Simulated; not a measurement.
# TaAs2O6: a single point and what it writes

The system is TaAs2O6, derived from a known structure by exchanging atoms. Wanted, at the geometry given: its forces and stress, its levels, and how its atoms share the electrons.

Method: DFT, r2SCAN, no spin polarisation, plane waves, PAW.

## Step 1: The cell

Cell: a = 4.686 Å, b = 4.678 Å, c = 4.793 Å, α = 90.05°, β = 90.01°, γ = 119.97°. Nearest neighbours (Å) of the first eight atoms: Ta1: 4 O at 2.07 to 2.29; As2: 5 O at 1.62 to 1.78; As3: 6 O at 1.69 to 1.87; O4: 2 As at 1.62 to 1.82; O5: 2 As at 1.63 to 1.87, 1 Ta at 2.29; O6: 2 As at 1.71 to 1.74, 1 Ta at 2.21; O7: 2 As at 1.69 to 1.78, 1 Ta at 2.28; O8: 2 As at 1.82 to 1.96, 1 Ta at 2.07.

Structure file:

```
Ta As O
1.0
     4.68605    0.00375   -0.00042
    -2.33978    4.05039   -0.00199
    -0.00043   -0.00261    4.79332
Ta As O
1 2 6
Direct
  0.97638 0.97421 0.00025
  0.33678 0.67422 0.49905
  0.69314 0.35918 0.50398
  0.34896 0.99213 0.35378
  0.04982 0.36754 0.32073
  0.61759 0.62694 0.30698
  0.00535 0.58958 0.72727
  0.66899 0.03419 0.72761
  0.38151 0.40418 0.70347
```

It is a restart: the density comes from an earlier run on this cell.

## Step 2: Self-consistent run

input.yaml reads:

```yaml
crystal:
  lattice:
    - [4.686055, 0.003749, -0.000416]
    - [-2.339781, 4.050394, -0.001989]
    - [-0.000428, -0.002607, 4.793321]
  atoms:
    - { symbol: Ta, position: [0.976377, 0.974207, 0.000248] }
    - { symbol: As, position: [0.336783, 0.674216, 0.499051] }
    - { symbol: As, position: [0.693136, 0.359179, 0.503977] }
    - { symbol: O, position: [0.348957, 0.992127, 0.353782] }
    - { symbol: O, position: [0.049818, 0.367544, 0.320734] }
    - { symbol: O, position: [0.617586, 0.626935, 0.306981] }
    - { symbol: O, position: [0.005353, 0.589576, 0.727266] }
    - { symbol: O, position: [0.66899, 0.034192, 0.727607] }
    - { symbol: O, position: [0.381508, 0.404181, 0.703475] }
kpoints:
  mp_grid: { grid: [5, 5, 4], shift: [0.5, 0.5, 0.0] }
magnetization:
  spin_polarized: false
scf:
  occupations: { method: fermi_dirac }
  lower_state_search: "off"
  max_iter: 200
hamiltonian:
  pseudopotentials: { kind: paw }
  xc: r2scan
basis:
  ecutwfc: 500
  fft_grid_basis: typed
output:
  forces: true
  stress: true
  eigenvalues: true
  bader: true
  populations: true
  elf: true
  write_potential: true
  volumetric_format: npy
  dos:
    e_range: [-12, 8]
    de: 0.05
    projected: { site_lists: { As: [As], O: [O], Ta: [Ta] } }
checkpoint:
  read: saved_state
```

The program printed:

```text
Warning: RAYON_NUM_THREADS=2 ignored (pool sized by the plan → 2); use --threads N
Engine: dft, aarch64-unknown-linux-gnu
Pseudopotentials: kind: paw
Pseudopotential: Ta, paw, valence charge 13, recommended cutoff 500 eV (meta_gga), Ta.paw
Pseudopotential: As, paw, valence charge 15, recommended cutoff 500 eV (meta_gga), As.paw
Pseudopotential: O, paw, valence charge 6, recommended cutoff 500 eV (meta_gga), O.paw
Functional definition: r2SCAN
  parameter k0 = 0.174
  parameter k1 = 0.065
  parameter a1 = 4.9479
  exchange = r2scan_x(k0 = k0, k1 = k1, a1 = a1)
  correlation = r2scan_c
Crystal: 9 atoms, lattice volume = 91.021 Å³
Basis set: ecut = 500 eV, 2315 PW (Γ), exchange–correlation on 144×144×144 points (64 copies of the dense FFT grid, shifted against one another)
Bands: 49, of which v1, the nominal top of the filled ones, is band 40 counted from 1 (39 counted from 0)
Symmetry: 1 space group operations
Space group: P1 (ITA 1), of the structure as read, at distance tolerance 4.5e-5 Å
k-points: 51 of 100 (time reversal used)
Non-local potential: Ta, projectors of the file, l = 0: 3, l = 1: 2, l = 2: 2, l = 3: 1
Non-local potential: As, projectors of the file, l = 0: 2, l = 1: 2, l = 2: 3, l = 3: 1
Non-local potential: O, projectors of the file, l = 0: 2, l = 1: 2, l = 2: 1
PAW form: soft (Blöchl's): semilocal exchange-correlation on the pseudo side does not see the compensation charge
PAW frozen core: Ta, regenerated for the run's functional (the file was generated under x = pbe(κ = 0.804, μ = 0.2195149727645171), c = pbe(β = 0.06672455060314922))
PAW frozen core: As, regenerated for the run's functional (the file was generated under x = pbe(κ = 0.804, μ = 0.2195149727645171), c = pbe(β = 0.06672455060314922))
PAW frozen core: O, regenerated for the run's functional (the file was generated under x = pbe(κ = 0.804, μ = 0.2195149727645171), c = pbe(β = 0.06672455060314922))
PAW one-centre angular grid: Ta, 590 points (default); XC on 160 Gauss nodes
PAW one-centre angular grid: As, 590 points (default); XC on 160 Gauss nodes
PAW one-centre angular grid: O, 302 points (default); XC on 160 Gauss nodes
Initial density: read from a saved state, or passed on in memory by an earlier SCF of this step, an earlier step, the calling program or the single point that the run made first
Initial wavefunctions: pseudopotential atomic-orbital guess
Functional: x = r2scan, c = r2scan; τ floored in thin density (d = 2e-4 eV/Å³)
iter 1 solved again at ethr=1.43e-6 eV; its pass at ethr=3.10e-3 eV (dr2=1.13e-3 eV) is discarded
SCF iter   1: F=-23075.792275 eV  HF=-23075.786208 eV  |F-HF|=6.07e-3  |Δ(HF+E_count)|=         —  Δρ=1.55e-3  dr2=4.01e-4  dr2_τ=1.47e-3  ethr=1.43e-6  ⟨swp⟩=2.2  Hψ=16254  notcnv=0
preconditioner: auto → LDOS  [metal: Δε(μ)=0.022 eV  Ē_g=15.526 eV  σ=0.100 eV  W_gap=0.05  n_scr=22 (ndim 8)  ℏωp=27.7 eV  f_vac=0.044  D(μ)=5.23/eV (n_scr^D=58)  β→1.0]
SCF iter   2: F=-23075.792519 eV  HF=-23075.792558 eV  |F-HF|=3.99e-5  |Δ(HF+E_count)|=   6.35e-3  Δρ=3.32e-4  dr2=7.92e-5  dr2_τ=9.64e-6  ethr=5.07e-7  ⟨swp⟩=2.0  Hψ=4811  notcnv=0
SCF iter   3: F=-23075.792543 eV  HF=-23075.792546 eV  |F-HF|=3.49e-6  |Δ(HF+E_count)|=   1.21e-5  Δρ=1.06e-4  dr2=9.66e-6  dr2_τ=1.30e-6  ethr=1.00e-7  ⟨swp⟩=2.7  Hψ=4506  notcnv=0
SCF iter   4: F=-23075.792547 eV  HF=-23075.792548 eV  |F-HF|=3.38e-7  |Δ(HF+E_count)|=   1.41e-6  Δρ=2.51e-5  dr2=7.43e-7  dr2_τ=9.23e-8  ethr=1.22e-8  ⟨swp⟩=2.0  Hψ=3416  notcnv=0
SCF iter   5: F=-23075.792548 eV  HF=-23075.792548 eV  |F-HF|=1.11e-7  |Δ(HF+E_count)|=   1.08e-7  Δρ=1.17e-5  dr2=1.68e-7  dr2_τ=7.65e-9  ethr=1.27e-10  ⟨swp⟩=10.9  Hψ=17362  notcnv=0
SCF iter   6: F=-23075.792548 eV  HF=-23075.792548 eV  |F-HF|=8.87e-9  |Δ(HF+E_count)|=   1.05e-8  Δρ=3.48e-6  dr2=1.63e-8  dr2_τ=6.19e-10  ethr=1.27e-10  ⟨swp⟩=8.0  Hψ=14957  notcnv=0
SCF 1 converged in 6 iterations: F = -23075.792548 eV  dr2 = 1.63e-8
SCF converged after 6 iterations
Free energy (F): -23075.792548 eV
Harris-Foulkes:  -23075.792548 eV  (|F-HF|=8.87e-9)
Internal energy: -23075.622500 eV  (E = F + TS)
E sigma→0 (E₀):  -23075.707524 eV
Entropy (-TS):   -0.170048 eV (-18.894 meV/atom)
Fermi energy:    15.272399 eV
--- Per-component energies (eV) ---
  E_band       = -610.492065
  E_kinetic    = 1670.838731
  E_local      = -6861.903364  (includes V_loc(G=0)·N_el)
  E_nonlocal   = -1021.870100
  E_hartree    = 3252.433719
  E_xc         = -796.799021
  E_vxc        = -1030.888153  (∫ρ·V_xc dr)
  E_paw        = -13098.870817  (= ΣΔE_a)
  E_vpaw       = 67.444615  (= ΣTr[D̂ρ^β])
  E_aug_tail   = 0.006415  (compensation charges beyond the density's cutoff)
  E_vtau       = 61.011153  (kinetic-family band-sum trace: ∫τ·v_τ [+ j·A + Jᵃ·Aᵃ] dr)
  E_ewald      = -6215.595322
  E_core_change = -3.862741  (= ΣΔE_core)
  E_smearing   = -0.170048  (= −TS)
  E_closure    = -0.000000  (closes the sum)
  Σ components = -23075.792548   (vs F -23075.792548, Δ=0.00e0)
--- Forces (eV/Å), atoms counted from 1 ---
  atom   1  Ta     0.69685299     1.83924316    -0.07572375
  atom   2  As     2.43121432     1.28112422     5.29370830
  atom   3  As    -1.27405357    -3.02710603     1.43154847
  atom   4  O     -3.72101699     2.38194093    -5.69439634
  atom   5  O     -3.10716653    -4.80540836    -5.94121631
  atom   6  O      3.53662319     3.64759197    -5.48444957
  atom   7  O     -1.40795757     5.43485337     4.15942381
  atom   8  O      0.77298875    -3.25788564     1.38155727
  atom   9  O      2.07253320    -3.49438340     4.92956736
  max |Σ_I F_I| component: 2.98e-5 eV/Å
--- Stress (GPa, compression-positive) ---
       42.785202       1.000013       6.789203
        1.000020      48.190335      -3.120185
        6.789205      -3.120186      29.076778
  P = ⅓ Tr σ = 40.0174 GPa (400.174 kbar)
--- Band table (eV; the first three rows and the last of 51) ---
  k-point 0: bands = ["-56.2337", "-26.1393", "-26.1151", "-25.9269", "-25.9052", "-25.8668", "-25.8315", "-25.7838", "-25.7056", "-25.6945", "-25.6698", "-22.4619", "-21.9895", "-21.9572", "-13.2966", "-10.1332", "-9.8906", "-8.8878", "-7.8415", "-7.3222", "-1.6711", "2.0230", "2.8395", "3.3965", "3.6282", "4.2146", "5.1183", "6.4256", "6.8767", "7.5877", "7.7568", "8.2420", "8.4788", "8.6711", "8.8611", "9.2216", "9.5813", "9.9333", "14.9779", "15.3544", "15.7597", "16.0529", "17.5759", "17.9090", "18.2667", "19.5357", "20.0238", "21.8589", "22.6839"]
  k-point 1: bands = ["-56.2337", "-26.1393", "-26.1151", "-25.9269", "-25.9052", "-25.8668", "-25.8315", "-25.7839", "-25.7056", "-25.6945", "-25.6698", "-22.4651", "-21.9890", "-21.9569", "-13.2486", "-10.1143", "-9.8709", "-8.9952", "-7.8767", "-7.3670", "-1.6518", "2.2958", "2.8027", "3.4008", "3.8222", "4.3120", "5.1348", "6.3908", "6.9948", "7.4128", "7.7058", "7.8897", "8.3930", "8.6093", "8.9614", "9.1539", "9.5691", "9.8260", "15.0528", "15.3393", "15.5710", "16.1566", "17.7488", "18.2636", "18.5406", "19.5818", "20.4096", "21.7392", "22.7105"]
  k-point 2: bands = ["-56.2337", "-26.1393", "-26.1152", "-25.9269", "-25.9052", "-25.8668", "-25.8315", "-25.7839", "-25.7056", "-25.6945", "-25.6697", "-22.4678", "-21.9888", "-21.9562", "-13.2010", "-10.1232", "-9.8593", "-9.0584", "-7.9205", "-7.3897", "-1.6355", "2.4018", "2.8052", "3.6291", "3.8710", "4.3035", "5.1426", "6.6010", "6.8827", "7.3036", "7.6453", "7.8499", "8.2140", "8.5699", "8.7923", "9.1142", "9.6316", "9.8450", "15.1990", "15.2384", "15.5721", "16.1974", "18.0122", "18.6291", "18.6980", "19.1338", "21.0271", "21.3245", "22.5450"]
  k-point 50: bands = ["-56.2337", "-26.1418", "-26.1223", "-25.9290", "-25.8978", "-25.8725", "-25.8245", "-25.7841", "-25.7047", "-25.6928", "-25.6675", "-22.4645", "-21.9911", "-21.9611", "-12.4630", "-11.4466", "-9.9355", "-8.6774", "-8.0209", "-7.5063", "0.1647", "1.5392", "2.7702", "3.7693", "4.0819", "4.3699", "4.8575", "6.0748", "6.9465", "7.5151", "7.6957", "8.0607", "8.2878", "8.5145", "8.5630", "9.0142", "9.5049", "9.9159", "15.0490", "15.3944", "15.7399", "16.2275", "17.3842", "18.2257", "18.8132", "19.6316", "20.3777", "20.7157", "21.9697"]
--- Löwdin populations: 9 sites ---
  site symbol       q [e]
     0     Ta     11.9100
     1     As     12.9352
     2     As     13.1570
     3      O      6.7542
     4      O      6.7503
     5      O      6.7250
     6      O      6.7315
     7      O      6.7292
     8      O      6.7747
  spilling = 0.006746 (of n_electrons = 79.000000)
--- Bader charges: 9 sites ---
  site symbol  charge [e]  shift [e]
     0     Ta      1.9495     0.0013
     1     As      3.0911     0.0324
     2     As      2.7638     0.0238
     3      O     -1.3156     0.0106
     4      O     -1.3033     0.0098
     5      O     -1.3099     0.0099
     6      O     -1.3043     0.0095
     7      O     -1.2707     0.0068
     8      O     -1.3007     0.0084
  estimated error of the sums over rays = 4.5e-4 e
```

Run time: 78 s. Hardware: 2 threads of an Arm CPU, shared host; peak memory 0.62 GiB.

## Step 3: How far from equilibrium

The largest forces, with each atom's nearest neighbour:

```
atom  force (eV/Å)  nearest  distance (Å)     direction
  O5         8.249      As2          1.63  away from it
  O6         7.476      As2          1.71  away from it
  O4         7.207      As2          1.62  away from it
  O7         6.987      As3          1.69  away from it
  O9         6.388      As2          1.69  away from it
 As2         5.965       O4          1.62        across
  O8         3.622      As3          1.82  away from it
 As3         3.583       O7          1.69        across
```

Diagonalising the stress gives 25.81, 45.56, 48.69 GPa, so P = 40.02 GPa (positive in compression).

## Step 4: Density of states

Counts of states in windows (eV from the Fermi level; tetrahedra), total and projected:

```
from    to  total  As s  As p   O p  Ta d
-8.0  -7.0   6.55  0.02  0.07  5.91  0.30
-7.0  -6.0   6.69  0.01  0.06  6.23  0.22
-6.0  -5.0   4.42  0.01  0.03  4.20  0.10
-5.0  -4.0   0.00  0.00  0.00  0.00  0.00
-4.0  -3.0   0.00  0.00  0.00  0.00  0.00
-3.0  -2.0   0.00  0.00  0.00  0.00  0.00
-2.0  -1.0   0.00  0.00  0.00  0.00  0.00
-1.0   0.0   2.90  0.30  0.06  0.28  2.13
 0.0   1.0   3.57  0.16  0.07  0.39  2.77
 1.0   2.0   1.53  0.37  0.08  0.45  0.45
 2.0   3.0   2.96  0.32  0.15  0.50  1.49
 3.0   4.0   3.23  0.37  0.36  0.67  1.28
 4.0   5.0   2.45  0.15  0.60  0.42  0.18
```

## Step 5: Atomic charges

Gathered by element (positive charge: electrons given up):

```
element  atoms  Bader charge (e)  Bader volume (Å³)  Löwdin charge (e)
     Ta      1             +1.95               15.3              +1.09
     As      2    +2.76 to +3.09         4.8 to 5.9     +1.84 to +2.06
      O      6    -1.32 to -1.27       10.6 to 11.2     -0.78 to -0.73
```

The Löwdin projection spills 0.7 % of the electrons and depends on the orbitals chosen; where it disagrees with Bader's partition, neither is an observable.

## Step 6: Maps of the fields

Maps in the plane spanned by a and b at height 0.321 along c (axes of the input's cell), one cell: a runs left to right (14 points from zero), b bottom to top (14 points), 120° apart. These are the smooth PAW fields, not the true ones near the nuclei.

Valence density. Ten steps from '0' (0.08 e/Å³) to '9' (7.48 e/Å³), finer at the low end (step k begins (100^(k/10) - 1)/99 of the way up):
```
01479974101110
02467643223321
01345433466531
01234445798631
01344457998520
24554458996421
57764357764323
89863235544345
99841123344457
98520012333357
65201234432346
32113566421133
10147886410011
00369996200000
```

ELF. Ten even steps from '0' (0.03) to '9' (0.86):
```
02897796100110
03788962136640
01466522689961
00112237879950
00233259538820
36773279578411
89983189995324
85781068754448
43870012345479
79930001244478
99500245432379
73016888620157
00179889610011
00698489400000
```

Atoms within 0.2 Å of the plane, in fractions of a and b: O at (0.35, 0.99), O at (0.05, 0.37), O at (0.62, 0.63).

At the density minimum on each short contact:

```
contact  length (Å)  minimum at (fraction)  density (e/Å³)   ELF
 As2–O4       1.618   deep in a PAW sphere               –     –
 Ta1–O8       2.065                   0.53           0.648  0.18
```

## Step 7: Results

```
                                                 quantity                                            value
                                            largest force                                 8.249 eV/Å on O5
                                                 pressure                                         40.0 GPa
                                                character                                            metal
density of states, mean within 0.25 eV of the Fermi level                              4.9 per eV per cell
                                            Bader charges  Ta +1.95, As +2.76 to +3.09, O -1.32 to -1.27 e
```

In words: It is a metal; within 0.25 eV of the Fermi level the density of states averages 4.9 per eV per cell, mostly Ta d (81 %). Forces reach 8.2 eV/Å, so the geometry is far from rest and the levels are not those of the relaxed cell. As loses most charge (+2.93 e on average) and O gains most (-1.30 e). At 40.0 GPa the cell is compressed and would expand, and unequal principal stresses would change its shape. With forces up to 8.25 eV/Å (on O5), a relaxation would move the atoms. The geometry is far from any minimum; its shortest contact is 1.62 Å.

Caveats: an odd count of electrons without spin polarisation forces a partly filled band; the k mesh is coarse if the cell is a metal; atoms or cell far from equilibrium.
